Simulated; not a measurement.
# AcSb (WC type): from the first guess to the electronic structure

Aim: bring AcSb (WC type) to zero pressure, then compute its bands, density of states and charges. This structure was made by substitution into a known type, so it needn't be the compound's stable form.

Method: DFT PBEsol, scalar-relativistic, plane waves, PAW.

3 further runs of the same task are left out: 1 that didn't finish, 2 set aside as unsound or not needed.

## Step 1: The system as given

It takes space group P-6m2 (No. 187, hexagonal). Conventional cell: a = 4.769 Å, b = 4.769 Å, c = 4.654 Å, α = 90.00°, β = 90.00°, γ = 120.00°. Ac (site symmetry -6m2) is surrounded by 6 Sb at 3.60 Å. Sb (site symmetry -6m2) has 6 Ac at 3.60 Å as nearest neighbours.

Coordinates:

```cif
data_structure
_symmetry_space_group_name_H-M 'P 1'
_symmetry_Int_Tables_number 1
_cell_length_a 4.7685
_cell_length_b 4.7685
_cell_length_c 4.6538
_cell_angle_alpha 90.000
_cell_angle_beta 90.000
_cell_angle_gamma 120.000
_cell_volume 91.65
loop_
_atom_site_label
_atom_site_type_symbol
_atom_site_fract_x
_atom_site_fract_y
_atom_site_fract_z
_atom_site_occupancy
Ac1 Ac 0.00000 0.00000 0.00000 1
Sb1 Sb 0.66667 0.33333 0.50000 1
```

## Step 2: At the starting volume (PBEsol, 6×6×4 mesh)

input.yaml

```yaml
crystal:
  lattice:
    - [4.7685281941, 0.0, 0.0]
    - [-2.3842640969, 4.1296665547, 0.0]
    - [0.0, 0.0, 4.6538472648]
  atoms:
    - { symbol: Ac, position: [0.0, 0.0, 0.0] }
    - { symbol: Sb, position: [0.6666666667, 0.3333333333, 0.5] }
basis:
  ecutwfc: 600
  ecutrho_ratio: 5
kpoints:
  mp_grid: { grid: [6, 6, 4] }
hamiltonian:
  xc: pbesol
scf:
  occupations: { method: gaussian, width: 0.05 }
output:
  forces: true
  stress: true
  eigenvalues: true
```

Run with:

```bash
$ dft run input.yaml --threads 4 --pin off --max-ram 4096MiB --backend cpu --events-out ev --progress --plain --runs-dir out
```

Output (excerpt; [...] marks lines left out):

```text
Warning: RAYON_NUM_THREADS=4 ignored (pool sized by the plan → 4); use --threads N
[...]
Pseudopotentials: kind: paw
Pseudopotential: Ac, paw, valence charge 21, recommended cutoff 590 eV (normal), Ac.paw
Pseudopotential: Sb, paw, valence charge 15, recommended cutoff 420 eV (normal), Sb.paw
Functional definition: PBEsol
[...]
Crystal: 2 atoms, lattice volume = 91.646 Å³
Basis set: ecut = 600 eV, 3079 PW (Γ), exchange–correlation on 90×90×90 points (8 copies of the dense FFT grid, shifted against one another)
Bands: 22, of which v1, the nominal top of the filled ones, is band 18 counted from 1 (17 counted from 0)
Symmetry: 12 space group operations
Space group: P-6m2 (ITA 187), of the structure as read, at distance tolerance 4.5e-5 Å
[...]
SCF iter   8: F=-22267.968839 eV  HF=-22267.968839 eV  |F-HF|=7.56e-9  |Δ(HF+E_count)|=   2.19e-7  Δρ=5.46e-6  dr2=3.11e-8  ethr=2.78e-10  ⟨swp⟩=11.1  Hψ=3115  notcnv=0
[...]
SCF converged after 8 iterations
Free energy (F): -22267.968839 eV
[...]
E sigma→0 (E₀):  -22267.968792 eV
Entropy (-TS):   -0.000094 eV (-0.047 meV/atom)
Fermi energy:    8.362024 eV
[...]
--- Forces (eV/Å), atoms counted from 1 ---
  atom   1  Ac     0.00000000     0.00000000     0.00000000
  atom   2  Sb    -0.00000000     0.00000000     0.00000000
[...]
--- Stress (GPa, compression-positive) ---
       -4.727986      -0.000000       0.000000
       -0.000000      -4.727986       0.000000
        0.000000       0.000000     -10.273839
  P = ⅓ Tr σ = -6.5766 GPa (-65.766 kbar)
--- Band table (eV; the first three rows and the last of 21) ---
[... band rows left out ...]
[...]
```

Run time: 2.7 s. Hardware: 4 threads of Arm Neoverse V1, shared host; peak memory 0.54 GiB.

Result: volume 45.823 Å³/atom, pressure -6.58 GPa, mesh gap 0.14 eV.

## Step 3: Shape and atoms relaxed at this volume (PBEsol, 6×6×4 mesh)

input.yaml: that of step 2 with these lines changed.

```diff
@@ -2,4 +2,4 @@
   lattice:
-    - [4.7685281941, 0.0, 0.0]
-    - [-2.3842640969, 4.1296665547, 0.0]
+    - [4.7685281941, -1.0e-10, 0.0]
+    - [-2.384264097, 4.1296665548, 0.0]
     - [0.0, 0.0, 4.6538472648]
@@ -21 +21,5 @@
   eigenvalues: true
+relax:
+  f_tol: 0.04
+  max_steps: 40
+  cell: { stress_tol: 0.4, fix: [volume] }
```

Run with:

```bash
$ dft run input.yaml --threads 4 --pin off --max-ram 4096MiB --backend cpu --events-out ev --progress --plain --runs-dir out
```

Output:

```text
Warning: RAYON_NUM_THREADS=4 ignored (pool sized by the plan → 4); use --threads N
Engine: dft, aarch64-unknown-linux-gnu
[... 4 set-up lines as earlier in the session ...]
  exchange = pbesol_x
  correlation = pbesol_c
Crystal: 2 atoms, lattice volume = 91.646 Å³
Basis set: ecut = 600 eV, 3079 PW (Γ), exchange–correlation on 90×90×90 points (8 copies of the dense FFT grid, shifted against one another)
Bands: 22, of which v1, the nominal top of the filled ones, is band 18 counted from 1 (17 counted from 0)
[... 2 set-up lines as earlier in the session ...]
k-points: 21 of 144 (time reversal used)
Non-local potential: Ac, projectors of the file, l = 0: 3, l = 1: 3, l = 2: 3, l = 3: 3
Non-local potential: Sb, projectors of the file, l = 0: 2, l = 1: 2, l = 2: 2, l = 3: 2
PAW form: soft (Blöchl's): semilocal exchange-correlation on the pseudo side does not see the compensation charge
PAW frozen core: Ac, regenerated for the run's functional, and the local potential with it (the file was generated under x = pbe(κ = 0.804, μ = 0.2195149727645171), c = pbe(β = 0.06672455060314922))
PAW frozen core: Sb, regenerated for the run's functional, and the local potential with it (the file was generated under x = pbe(κ = 0.804, μ = 0.2195149727645171), c = pbe(β = 0.06672455060314922))
PAW one-centre angular grid: Ac, 590 points (default); XC on 64 Gauss nodes
PAW one-centre angular grid: Sb, 590 points (default); XC on 64 Gauss nodes
Initial density: superposition of atomic densities (chi_scale 0.1, normalization cell, long waves kept (reshape's long-wave potential 0.00 eV rms))
Initial wavefunctions: pseudopotential atomic-orbital guess
Functional: x = pbesol(κ = 0.804, μ = 0.12345679012345678), c = pbesol(β = 0.046)
SCF iter   1: F=—  HF=-22268.660572 eV  |F-HF|=—  |Δ(HF+E_count)|=         —  Δρ=3.45e-2  dr2=1.99e0  ethr=3.10e-3  ⟨swp⟩=11.9  Hψ=3171  notcnv=0
preconditioner: auto → Resta (q_TF=auto, 2.335 Å⁻¹)  ε∞=6.3  [insulator: Δε(μ)=0.066 eV  Ē_g=4.775 eV  σ=0.050 eV  W_gap=0.56  n_scr=20 (ndim 8)  ℏωp=11.0 eV  f_vac=0.000  D(μ)=1.57/eV (n_scr^D=8)  ε∞_Penn≈6.3]
SCF iter   2: F=—  HF=-22268.059619 eV  |F-HF|=—  |Δ(HF+E_count)|=   6.01e-1  Δρ=1.51e-2  dr2=3.27e-1  ethr=3.10e-3  ⟨swp⟩=3.4  Hψ=1060  notcnv=0
SCF iter   3: F=—  HF=-22267.976205 eV  |F-HF|=—  |Δ(HF+E_count)|=   8.34e-2  Δρ=5.93e-3  dr2=5.62e-2  ethr=9.07e-4  ⟨swp⟩=4.6  Hψ=941  notcnv=0
SCF iter   4: F=—  HF=-22267.968357 eV  |F-HF|=—  |Δ(HF+E_count)|=   7.85e-3  Δρ=1.36e-3  dr2=4.26e-3  ethr=1.56e-4  ⟨swp⟩=3.8  Hψ=847  notcnv=0
SCF iter   5: F=—  HF=-22267.968703 eV  |F-HF|=—  |Δ(HF+E_count)|=   3.46e-4  Δρ=3.86e-4  dr2=1.43e-4  ethr=1.18e-5  ⟨swp⟩=2.0  Hψ=551  notcnv=0
SCF iter   6: F=—  HF=-22267.968824 eV  |F-HF|=—  |Δ(HF+E_count)|=   1.21e-4  Δρ=1.19e-4  dr2=2.44e-5  ethr=3.97e-7  ⟨swp⟩=3.0  Hψ=908  notcnv=0
SCF iter   7: F=—  HF=-22267.968839 eV  |F-HF|=—  |Δ(HF+E_count)|=   1.47e-5  Δρ=1.79e-5  dr2=3.48e-7  ethr=6.79e-8  ⟨swp⟩=2.0  Hψ=546  notcnv=0
SCF iter   8: F=-22267.968839 eV  HF=-22267.968839 eV  |F-HF|=7.53e-9  |Δ(HF+E_count)|=   2.19e-7  Δρ=5.46e-6  dr2=3.11e-8  ethr=2.78e-10  ⟨swp⟩=11.1  Hψ=3115  notcnv=0
SCF 1 converged in 8 iterations: F = -22267.968839 eV  dr2 = 3.11e-8
relax step   1: F+E_penalty+E_count = -22267.96883903 eV  Δ(F+E_penalty+E_count) = +0.000e0 eV  max|allowed force component| = 4.163e-17 eV/Å  Δτ_max = 0.0000 Å  P = -6.577 GPa  Ω = 91.646 Å³  fix = [volume]  reactions: volume -6.577 GPa  (8 SCF iters, dr2 threshold 1.00e-7 eV, accepted)
[... 12 lines left out ...]
relax step   2: F+E_penalty+E_count = -22268.05087826 eV  Δ(F+E_penalty+E_count) = -8.204e-2 eV  max|allowed force component| = 1.850e-17 eV/Å  Δτ_max = 0.0000 Å  P = -6.153 GPa  Ω = 91.646 Å³  energy of the carried Pulay correction = +4.438e-7 eV  fix = [volume]  reactions: volume -6.153 GPa  (6 SCF iters, dr2 threshold 2.00e-7 eV, accepted)
[... 9 lines left out ...]
relax step   3: F+E_penalty+E_count = -22268.05089703 eV  Δ(F+E_penalty+E_count) = -1.877e-5 eV  max|allowed force component| = 5.089e-17 eV/Å  Δτ_max = 0.0000 Å  P = -6.153 GPa  Ω = 91.646 Å³  fix = [volume]  reactions: volume -6.153 GPa  stress off target by 2.15e-1 GPa on what of the cell is left free  SCF on the basis re-selected at this cell (its energy is not comparable with the rows above)  (4 SCF iters)
basis re-selected at this cell: Δ(F+E_penalty+E_count) = -1.877e-5 eV, ΔP = +0.000 GPa vs the last step (what re-selecting the basis moved, of the pressure what is left beyond the Pulay correction that the steps carried, after the strain that the cell walked since its last selection, with what the two solves' SCF thresholds leave and, on support functions, any second-order correction that the steps lacked; it is no measure of the basis error at this ecutwfc). The dense FFT grid was sized anew with the basis: this SCF ran on 45×45×40 points, the steps before it on 45×45×45, so part of this shift can come from that change (see relax.cell in the input reference). This SCF's stress stands 2.15e-1 GPa from its target on what of the cell is left free (relax.cell.stress_tol is 4.00e-1 GPa) and its largest allowed force component is 5.09e-17 eV/Å (relax.f_tol is 4.00e-2 eV/Å): within both
SCF converged after 4 iterations
Free energy (F): -22268.050897 eV
Harris-Foulkes:  -22268.050897 eV  (|F-HF|=3.10e-9)
Internal energy: -22268.050033 eV  (E = F + TS)
E sigma→0 (E₀):  -22268.050465 eV
Entropy (-TS):   -0.000864 eV (-0.432 meV/atom)
Fermi energy:    8.577961 eV
--- Per-component energies (eV) ---
  E_band       = -912.593691
  E_kinetic    = 599.150223
  E_local      = -5532.745633  (includes V_loc(G=0)·N_el)
  E_nonlocal   = 997.941900
  E_hartree    = 2136.900592
  E_xc         = -748.598135
  E_vxc        = -316.973676  (∫ρ·V_xc dr)
  E_paw        = -15979.867955  (= ΣΔE_a)
  E_vpaw       = -933.768122  (= ΣTr[D̂ρ^β])
  E_aug_tail   = 0.000670  (compensation charges beyond the density's cutoff)
  E_ewald      = -3741.401362
  E_core_change = 0.569666  (= ΣΔE_core)
  E_smearing   = -0.000864  (= −TS)
  E_closure    = -0.000000  (closes the sum)
  Σ components = -22268.050897   (vs F -22268.050897, Δ=0.00e0)
--- Forces (eV/Å), atoms counted from 1 ---
  atom   1  Ac    -0.00000000     0.00000000    -0.00000000
  atom   2  Sb     0.00000000     0.00000000     0.00000000
  max |Σ_I F_I| component: 4.63e-17 eV/Å
--- Stress (GPa, compression-positive) ---
       -6.045154       0.000000       0.000000
        0.000000      -6.045154       0.000000
        0.000000       0.000000      -6.367909
  P = ⅓ Tr σ = -6.1527 GPa (-61.527 kbar)
--- Band table (eV; the first three rows and the last of 21) ---
  k-point 0: bands = ["-66.7490", "-66.7490", "-66.7235", "-66.7163", "-66.7163", "-27.4896", "-19.1143", "-19.1143", "-19.1071", "-19.1071", "-19.1064", "-7.0493", "-7.0493", "-6.9076", "-0.1574", "7.6268", "7.6268", "8.4636", "8.7864", "9.4178", "11.5920", "11.5920"]
  k-point 1: bands = ["-66.7490", "-66.7490", "-66.7235", "-66.7163", "-66.7163", "-27.4859", "-19.1149", "-19.1149", "-19.1070", "-19.1070", "-19.1048", "-7.0721", "-7.0342", "-7.0342", "0.2596", "6.3569", "7.8111", "7.8111", "9.9583", "10.1984", "10.1984", "10.6086"]
  k-point 2: bands = ["-66.7490", "-66.7490", "-66.7235", "-66.7163", "-66.7163", "-27.4822", "-19.1154", "-19.1154", "-19.1069", "-19.1069", "-19.1031", "-7.2260", "-7.0191", "-7.0191", "0.7627", "5.1234", "7.9680", "7.9680", "9.9449", "9.9449", "10.9540", "10.9540"]
  k-point 20: bands = ["-66.7490", "-66.7490", "-66.7235", "-66.7163", "-66.7163", "-27.4786", "-19.1158", "-19.1147", "-19.1066", "-19.1063", "-19.1026", "-7.1514", "-7.1365", "-7.1125", "0.5857", "6.2307", "6.5492", "7.9431", "9.8046", "10.5187", "11.5716", "12.3618"]
--- Relaxed structure (2 steps of the walk, 2 accepted, 1 SCFs on fresh bases) ---
  F+E_penalty+E_count = -22268.05089703 eV   max|allowed force component| = 5.089e-17 eV/Å   (the final SCF, on the basis selected at the relaxed cell)
  cell:  # Å, volume = 91.6456 Å³
    - [4.887640256135341, -8.083739276843216e-11, -3.557140909417516e-29]
    - [-2.443820127997663, 4.232820626413104, 1.8625956753435307e-18]
    - [0.0, 2.0990159070033454e-18, 4.429782154804681]
  atoms:
    - { symbol: Ac, position: [-3.700743415524894e-17, 1.2436387113120944e-34, -6.897268126790013e-36] }
    - { symbol: Sb, position: [0.6666666666666667, 0.3333333333333333, 0.5] }
```

It took 8.8 s on 4 threads of Arm Neoverse V1, shared host; peak memory 0.59 GiB.

The steps of the relaxation:

```
step  energy from step 1 (meV/atom)  largest force component (eV/Å)  pressure (GPa)  volume (Å³/atom)
   1                            0.0                           0.000           -6.58            45.823
   2                          -41.0                           0.000           -6.15            45.823
   3                          -41.0                           0.000           -6.15            45.823
```

Step 1 is the start. Step 3 repeats the geometry before it on a plane-wave basis chosen anew for the final cell, which leaves the energy as it was.

In short: volume 45.823 Å³/atom, pressure -6.15 GPa, gap on the mesh 0.09 eV.

## Step 4: Next volume: 43.943 Å³/atom, shape and atoms relaxed (PBEsol, 6×6×4 mesh)

input.yaml: that of step 3 with these lines changed.

```diff
@@ -2,5 +2,5 @@
   lattice:
-    - [4.7685281941, -1.0e-10, 0.0]
-    - [-2.384264097, 4.1296665548, 0.0]
-    - [0.0, 0.0, 4.6538472648]
+    - [4.819877629, -1.0e-10, 0.0]
+    - [-2.4099388144, 4.1741364699, 0.0]
+    - [0.0, 0.0, 4.3683673082]
   atoms:
```

Run with:

```bash
$ dft run input.yaml --threads 4 --pin off --max-ram 4096MiB --backend cpu --events-out ev --progress --plain --runs-dir out
```

Output:

```text
Warning: RAYON_NUM_THREADS=4 ignored (pool sized by the plan → 4); use --threads N
[... 7 set-up lines as earlier in the session ...]
Crystal: 2 atoms, lattice volume = 87.886 Å³
Basis set: ecut = 600 eV, 2909 PW (Γ), exchange–correlation on 90×90×80 points (8 copies of the dense FFT grid, shifted against one another)
Bands: 22, of which v1, the nominal top of the filled ones, is band 18 counted from 1 (17 counted from 0)
[... 1 set-up line as earlier in the session ...]
Space group: P-6m2 (ITA 187), of the structure as read, at distance tolerance 4.4e-5 Å
k-points: 21 of 144 (time reversal used)
[... 10 set-up lines as earlier in the session ...]
SCF iter   1: F=—  HF=-22268.908516 eV  |F-HF|=—  |Δ(HF+E_count)|=         —  Δρ=3.56e-2  dr2=2.03e0  ethr=3.10e-3  ⟨swp⟩=12.0  Hψ=3145  notcnv=0
preconditioner: auto → Resta (q_TF=auto, 2.351 Å⁻¹)  ε∞=6.2  [insulator: Δε(μ)=0.105 eV  Ē_g=4.929 eV  σ=0.050 eV  W_gap=0.67  n_scr=20 (ndim 8)  ℏωp=11.2 eV  f_vac=0.000  D(μ)=1.59/eV (n_scr^D=8)  ε∞_Penn≈6.2]
SCF iter   2: F=—  HF=-22268.285378 eV  |F-HF|=—  |Δ(HF+E_count)|=   6.23e-1  Δρ=1.56e-2  dr2=3.60e-1  ethr=3.10e-3  ⟨swp⟩=3.2  Hψ=1054  notcnv=0
preconditioner: auto → Kerker (q_TF=auto, 2.351 Å⁻¹)  [metal: Δε(μ)=0.049 eV  Ē_g=5.322 eV  σ=0.050 eV  W_gap=0.46  n_scr=20 (ndim 8)  ℏωp=11.2 eV  f_vac=0.000  D(μ)=1.83/eV (n_scr^D=8)]
SCF iter   3: F=—  HF=-22268.196832 eV  |F-HF|=—  |Δ(HF+E_count)|=   8.85e-2  Δρ=6.79e-3  dr2=8.15e-2  ethr=1.00e-3  ⟨swp⟩=4.7  Hψ=946  notcnv=0
SCF iter   4: F=—  HF=-22268.183976 eV  |F-HF|=—  |Δ(HF+E_count)|=   1.29e-2  Δρ=2.18e-3  dr2=1.13e-2  ethr=2.26e-4  ⟨swp⟩=2.3  Hψ=564  notcnv=0
SCF iter   5: F=—  HF=-22268.183912 eV  |F-HF|=—  |Δ(HF+E_count)|=   6.37e-5  Δρ=9.54e-4  dr2=1.68e-3  ethr=3.13e-5  ⟨swp⟩=2.0  Hψ=542  notcnv=0
SCF iter   6: F=—  HF=-22268.184455 eV  |F-HF|=—  |Δ(HF+E_count)|=   5.42e-4  Δρ=2.80e-4  dr2=1.21e-4  ethr=4.66e-6  ⟨swp⟩=2.0  Hψ=590  notcnv=0
SCF iter   7: F=—  HF=-22268.184492 eV  |F-HF|=—  |Δ(HF+E_count)|=   3.71e-5  Δρ=8.73e-5  dr2=7.45e-6  ethr=3.37e-7  ⟨swp⟩=2.1  Hψ=579  notcnv=0
SCF iter   8: F=—  HF=-22268.184549 eV  |F-HF|=—  |Δ(HF+E_count)|=   5.71e-5  Δρ=2.05e-5  dr2=6.39e-7  ethr=2.07e-8  ⟨swp⟩=2.3  Hψ=708  notcnv=0
SCF iter   9: F=-22268.184549 eV  HF=-22268.184549 eV  |F-HF|=1.26e-8  |Δ(HF+E_count)|=   3.74e-8  Δρ=4.81e-6  dr2=4.30e-8  ethr=2.78e-10  ⟨swp⟩=10.5  Hψ=2931  notcnv=0
SCF 1 converged in 9 iterations: F = -22268.184549 eV  dr2 = 4.30e-8
relax step   1: F+E_penalty+E_count = -22268.18454894 eV  Δ(F+E_penalty+E_count) = +0.000e0 eV  max|allowed force component| = 5.551e-17 eV/Å  Δτ_max = 0.0000 Å  P = -5.203 GPa  Ω = 87.886 Å³  fix = [volume]  reactions: volume -5.203 GPa  (9 SCF iters, dr2 threshold 1.00e-7 eV, accepted)
Initial density: handed on by an earlier stage of this run
Initial wavefunctions: pseudopotential atomic-orbital guess (no wavefunctions were taken with the density)
iter 1 solved again at ethr=1.28e-7 eV; its pass at ethr=3.10e-3 eV (dr2=4.61e-5 eV) is discarded
SCF iter   1: F=—  HF=-22268.184511 eV  |F-HF|=—  |Δ(HF+E_count)|=         —  Δρ=4.72e-6  dr2=4.08e-8  ethr=1.28e-7  ⟨swp⟩=5.1  Hψ=4756  notcnv=0
preconditioner: auto → LDOS  [metal: Δε(μ)=0.038 eV  Ē_g=5.449 eV  σ=0.050 eV  W_gap=0.40  n_scr=20 (ndim 8)  ℏωp=11.2 eV  f_vac=0.045  D(μ)=1.54/eV (n_scr^D=8)  β→1.0]
SCF iter   2: F=—  HF=-22268.184549 eV  |F-HF|=—  |Δ(HF+E_count)|=   3.80e-5  Δρ=1.29e-6  dr2=2.54e-9  ethr=1.13e-10  ⟨swp⟩=2.7  Hψ=936  notcnv=0
SCF iter   3: F=-22268.184549 eV  HF=-22268.184549 eV  |F-HF|=5.46e-10  |Δ(HF+E_count)|=   1.81e-9  Δρ=6.14e-7  dr2=6.59e-10  ethr=3.56e-12  ⟨swp⟩=9.4  Hψ=2571  notcnv=0
SCF 2 converged in 3 iterations: F = -22268.184549 eV  dr2 = 6.59e-10
relax step   2: F+E_penalty+E_count = -22268.18454894 eV  Δ(F+E_penalty+E_count) = -4.584e-9 eV  max|allowed force component| = 5.089e-17 eV/Å  Δτ_max = 0.0000 Å  P = -5.203 GPa  Ω = 87.886 Å³  fix = [volume]  reactions: volume -5.203 GPa  stress off target by 8.98e-2 GPa on what of the cell is left free  SCF on the basis re-selected at this cell (its energy is not comparable with the rows above)  (3 SCF iters)
basis re-selected at this cell: Δ(F+E_penalty+E_count) = -4.584e-9 eV, ΔP = +0.000 GPa vs the last step (what re-selecting the basis moved, of the pressure what is left beyond the Pulay correction that the steps carried, after the strain that the cell walked since its last selection, with what the two solves' SCF thresholds leave and, on support functions, any second-order correction that the steps lacked; it is no measure of the basis error at this ecutwfc). This SCF's stress stands 8.98e-2 GPa from its target on what of the cell is left free (relax.cell.stress_tol is 4.00e-1 GPa) and its largest allowed force component is 5.09e-17 eV/Å (relax.f_tol is 4.00e-2 eV/Å): within both
SCF converged after 3 iterations
Free energy (F): -22268.184549 eV
Harris-Foulkes:  -22268.184549 eV  (|F-HF|=5.46e-10)
Internal energy: -22268.182628 eV  (E = F + TS)
E sigma→0 (E₀):  -22268.183589 eV
Entropy (-TS):   -0.001920 eV (-0.960 meV/atom)
Fermi energy:    9.046286 eV
--- Per-component energies (eV) ---
  E_band       = -893.040695
  E_kinetic    = 600.379558
  E_local      = -5448.366551  (includes V_loc(G=0)·N_el)
  E_nonlocal   = 998.172221
  E_hartree    = 2104.234418
  E_xc         = -749.199386
  E_vxc        = -317.775628  (∫ρ·V_xc dr)
  E_paw        = -15979.971516  (= ΣΔE_a)
  E_vpaw       = -933.920776  (= ΣTr[D̂ρ^β])
  E_aug_tail   = 0.000661  (compensation charges beyond the density's cutoff)
  E_ewald      = -3794.001698
  E_core_change = 0.569666  (= ΣΔE_core)
  E_smearing   = -0.001920  (= −TS)
  E_closure    = 0.000000  (closes the sum)
  Σ components = -22268.184549   (vs F -22268.184549, Δ=0.00e0)
--- Forces (eV/Å), atoms counted from 1 ---
  atom   1  Ac    -0.00000000    -0.00000000     0.00000000
  atom   2  Sb     0.00000000     0.00000000     0.00000000
  max |Σ_I F_I| component: 4.63e-17 eV/Å
--- Stress (GPa, compression-positive) ---
       -5.157943      -0.000000       0.000000
        0.000000      -5.157943       0.000000
        0.000000       0.000000      -5.292642
  P = ⅓ Tr σ = -5.2028 GPa (-52.028 kbar)
--- Band table (eV; the first three rows and the last of 21) ---
  k-point 0: bands = ["-66.1018", "-66.1018", "-66.0761", "-66.0692", "-66.0692", "-26.8616", "-18.6400", "-18.6400", "-18.6323", "-18.6281", "-18.6281", "-6.4389", "-6.4389", "-6.2925", "0.2087", "8.0662", "8.0662", "8.9003", "9.3009", "10.0318", "12.1587", "12.1587"]
  k-point 1: bands = ["-66.1018", "-66.1018", "-66.0761", "-66.0692", "-66.0692", "-26.8571", "-18.6407", "-18.6407", "-18.6303", "-18.6280", "-18.6280", "-6.4884", "-6.4210", "-6.4210", "0.6745", "6.7960", "8.2584", "8.2584", "10.4858", "10.7192", "10.7192", "11.1445"]
  k-point 2: bands = ["-66.1018", "-66.1018", "-66.0760", "-66.0692", "-66.0692", "-26.8525", "-18.6414", "-18.6414", "-18.6283", "-18.6278", "-18.6278", "-6.6697", "-6.4030", "-6.4030", "1.2416", "5.4919", "8.4208", "8.4208", "10.4550", "10.4550", "11.4810", "11.4810"]
  k-point 20: bands = ["-66.1018", "-66.1018", "-66.0760", "-66.0692", "-66.0692", "-26.8479", "-18.6419", "-18.6403", "-18.6277", "-18.6275", "-18.6271", "-6.5760", "-6.5439", "-6.5134", "1.0065", "6.5939", "6.9767", "8.4651", "10.3128", "11.1065", "12.2089", "12.9110"]
--- Relaxed structure (1 steps of the walk, 1 accepted, 1 SCFs on fresh bases) ---
  F+E_penalty+E_count = -22268.18454894 eV   max|allowed force component| = 5.089e-17 eV/Å   (the final SCF, on the basis selected at the relaxed cell)
  cell:  # Å, volume = 87.8864 Å³
    - [4.819877629002131, -1.077350278665691e-10, 0.0]
    - [-2.4099388144077643, 4.174136469902021, 0.0]
    - [0.0, 0.0, 4.3683673082]
  atoms:
    - { symbol: Ac, position: [-3.700743415524895e-17, 0.0, 0.0] }
    - { symbol: Sb, position: [0.6666666666666667, 0.33333333333333326, 0.49999999999999994] }
```

Run time: 6 s. Hardware: 4 threads of Arm Neoverse V1, shared host; peak memory 0.57 GiB.

The steps of the relaxation:

```
step  energy from step 1 (meV/atom)  largest force component (eV/Å)  pressure (GPa)  volume (Å³/atom)
   1                            0.0                           0.000           -5.20            43.943
   2                            0.0                           0.000           -5.20            43.943
```

Step 1 is the start. Step 2 repeats the geometry before it on a plane-wave basis chosen anew for the final cell, which leaves the energy as it was.

In short: volume 43.943 Å³/atom, pressure -5.20 GPa, mesh gap 0.04 eV.

(Part 1 of 3 ends here.)
